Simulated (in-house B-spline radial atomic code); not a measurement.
# Lu⁵⁰⁺: ionisation energy by several methods

Aim: the ionisation energy of Lu⁵⁰⁺ by several methods, each as the difference of two self-consistent energies (Lu⁵⁰⁺ and the next ion, [Ar] 3d2).

Method: scalar-relativistic (X2C), several functionals, spin-polarised, exact exchange averaged over the configuration; spherical all-electron atom at the radial basis limit. Code: in-house B-spline radial atomic code version 1.

## 1. The system

- element: lutetium (Z = 71)
- charge: +50
- electrons: 21
- configuration: [Ar] 3d3
- nucleus: Fermi, rms radius 5.370 fm

The outer shells:

[Ar] 3d3
```
[Ar] core
3d [↑ ][↑ ][↑ ][  ][  ]
```

Where spins are not typed, each open shell is filled with up spins first.

## 2. M06-2X

Input settings:

```ini
Z = 71
electrons = 21.0
configuration = [Ar] 3d3
hamiltonian = x2c
method = m062x
spin_polarised = True
nucleus = fermi
rms_radius = 5.37
mass_number = 175
atomic_mass = 174.940777211
speed_of_light = 137.035999084
exact_exchange = averaged over the configuration
```

On the command line:

```bash
$ python run_scf.py task.json out
```

The settings of every run stand in task.json; they run in order.

The program writes no log. Results of the run, from its result record (rounded, main fields):

```text
status: converged
scf [iteration, energy, orbital gradient]:
  - [1, -12303.4092685, 0.255]
  - [2, -12303.4191492, 0.00463]
  - [3, -12303.4191537, 0.00226]
  - [4, -12303.4191549, 0.00111]
  - [5, -12303.4191551, 3.76e-05]
  - [6, -12303.4191551, 1.69e-05]
  - [7, -12303.4191551, 1.93e-05]
  - [8, -12303.4191552, 7.6e-07]
  - [9, -12303.4191552, 1.79e-07]
energy [hartree]: {"total": -12303.4191551, "kinetic": 13945.3365855, "nuclear": -27802.3284387, "coulomb": 1742.31210547, "exact_exchange": -99.4006848245, "xc": -89.3387225395}
orbitals [hartree, bohr; first row names the columns]:
  - ["name", "occ", "eps", "<r>", "<r^2>", "<1/r>", "r_max"]
  - ["1s up", 1.0, -2446.5344, 0.018546, 0.00048012, 89.538, 0.011208]
  - ["1s down", 1.0, -2446.5277, 0.018545, 0.00048009, 89.539, 0.011208]
  - ["2s up", 1.0, -514.245, 0.08061, 0.0077329, 20.961, 0.068987]
  - ["2s down", 1.0, -513.32805, 0.080468, 0.0077058, 21.006, 0.068924]
  - ["2p up", 3.0, -468.09464, 0.071848, 0.0063079, 17.872, 0.055816]
  - ["2p down", 3.0, -467.29927, 0.071681, 0.0062767, 17.905, 0.055751]
  - ["3s up", 1.0, -193.22353, 0.20061, 0.046011, 8.0502, 0.18934]
  - ["3s down", 1.0, -192.53722, 0.2009, 0.046126, 8.0165, 0.18937]
  - ["3p up", 3.0, -179.2594, 0.19728, 0.04507, 7.1997, 0.1847]
  - ["3p down", 3.0, -178.36052, 0.1978, 0.045276, 7.1617, 0.18485]
  - ["3d up", 3.0, -164.74068, 0.17558, 0.035655, 6.7437, 0.1475]
sum_r [bohr^k]: {"-1": 407.7558, "1": 2.742221, "2": 0.5242937}
ionisation_energy [hartree]: 165.802038
```

Wall time 0.68 s (1 thread, shared host).

The run also solves the next ion with the same method; the record keeps the difference, ionisation_energy. Meta-GGA runs start from a PBE run whose iterations are not counted.

## 3. B3LYP

Changes to the settings of step 2:

```diff
@@ -4,3 +4,3 @@
 hamiltonian = x2c
-method = m062x
+method = b3lyp
 spin_polarised = True
```

Main fields:

```text
status: converged
scf [iteration, energy, orbital gradient]:
  - [1, -12249.5632169, 10.3]
  - [2, -12301.7141329, 0.635]
  - [3, -12302.1872394, 0.282]
  - [4, -12302.2819992, 0.125]
  - [5, -12302.3053575, 0.0133]
  - [6, -12302.3056302, 2.84e-05]
  - [7, -12302.3056302, 8.35e-07]
  - [8, -12302.3056302, 1.17e-08]
energy [hartree]: {"total": -12302.3056302, "kinetic": 13943.7967533, "nuclear": -27800.442678, "coulomb": 1743.25420228, "exact_exchange": -36.8141016085, "xc": -152.099806135}
orbitals [hartree, bohr; first row names the columns]:
  - ["name", "occ", "eps", "<r>"]
  - ["1s up", 1.0, -2439.7771, 0.018542]
  - ["1s down", 1.0, -2439.7671, 0.018542]
  - ["2s up", 1.0, -512.03145, 0.08055]
  - ["2s down", 1.0, -511.37698, 0.080479]
  - ["2p up", 3.0, -465.94401, 0.071848]
  - ["2p down", 3.0, -465.38497, 0.071758]
  - ["3s up", 1.0, -192.42742, 0.20048]
  - ["3s down", 1.0, -191.70166, 0.20082]
  - ["3p up", 3.0, -178.48965, 0.19734]
  - ["3p down", 3.0, -177.69693, 0.19776]
  - ["3d up", 3.0, -163.84508, 0.17579]
sum_r [bohr^k]: {"-1": 407.7305, "1": 2.742895, "2": 0.5245483}
ionisation_energy [hartree]: 165.723374
```

It took 0.65 s on 1 thread, shared host.

## 4. BHandHLYP

Changes to the settings of step 3:

```diff
@@ -4,3 +4,3 @@
 hamiltonian = x2c
-method = b3lyp
+method = bhandhlyp
 spin_polarised = True
```

Main fields:

```text
status: converged
scf [iteration, energy, orbital gradient]:
  - [1, -12249.6799617, 10.4]
  - [2, -12302.0028104, 0.559]
  - [3, -12302.3683382, 0.251]
  - [4, -12302.4435806, 0.114]
  - [5, -12302.4628663, 0.0106]
  - [6, -12302.4630381, 1.51e-05]
  - [7, -12302.4630381, 5.87e-07]
energy [hartree]: {"total": -12302.4630381, "kinetic": 13943.5287978, "nuclear": -27800.15097, "coulomb": 1742.08078047, "exact_exchange": -92.0425925318, "xc": -95.8790538706}
orbitals [hartree, bohr; first row names the columns]:
  - ["name", "occ", "eps", "<r>"]
  - ["1s up", 1.0, -2446.5245, 0.018539]
  - ["1s down", 1.0, -2446.5113, 0.018539]
  - ["2s up", 1.0, -514.58831, 0.080512]
  - ["2s down", 1.0, -513.81027, 0.080423]
  - ["2p up", 3.0, -468.06728, 0.071834]
  - ["2p down", 3.0, -467.34318, 0.071715]
  - ["3s up", 1.0, -193.53611, 0.20042]
  - ["3s down", 1.0, -192.66291, 0.2008]
  - ["3p up", 3.0, -179.34231, 0.19734]
  - ["3p down", 3.0, -178.3259, 0.19785]
  - ["3d up", 3.0, -164.59295, 0.17583]
sum_r [bohr^k]: {"-1": 407.7235, "1": 2.74295, "2": 0.5245601}
ionisation_energy [hartree]: 165.737199
```

Run time: 0.4 s. Hardware: 1 thread, shared host.

## 5. Results

| method | rung | total energy (hartree) | ΔSCF (eV) | −ε highest (eV) | ΔSCF less tabulated (eV) |
| --- | --- | --- | --- | --- | --- |
| M06-2X | global hybrid | -12303.4192 | 4511.70 | 4482.82 (3d up) | -20.30 |
| B3LYP | global hybrid | -12302.3056 | 4509.56 | 4458.45 (3d up) | -22.44 |
| BHandHLYP | global hybrid | -12302.4630 | 4509.94 | 4478.80 (3d up) | -22.06 |

Tables give 4532 ± 4 eV (tabulated theoretical; NIST Atomic Spectra Database) for the ionisation energy. M06-2X misses by -20.30 eV, the least, and B3LYP by -22.44 eV (0.50 %), the most. All methods miss on the same side by much the same amount, which points to something that they share. Relativistic terms that these runs lack can be as large as the gaps between close methods, so the nearest may be so by luck. Spin-orbit coupling is left out. Open shells are averaged (over orientations, and over spins where the run is restricted), while tables refer to the lowest levels.

What each method cost (CPU seconds, one thread, shared host; runs marked * also made radial tables):

| method | CPU time | miss (eV) |
| --- | --- | --- |
| BHandHLYP | 0.4 s | -22.06 |
| B3LYP | 0.63 s | -22.44 |
| M06-2X | 0.67 s | -20.30 |
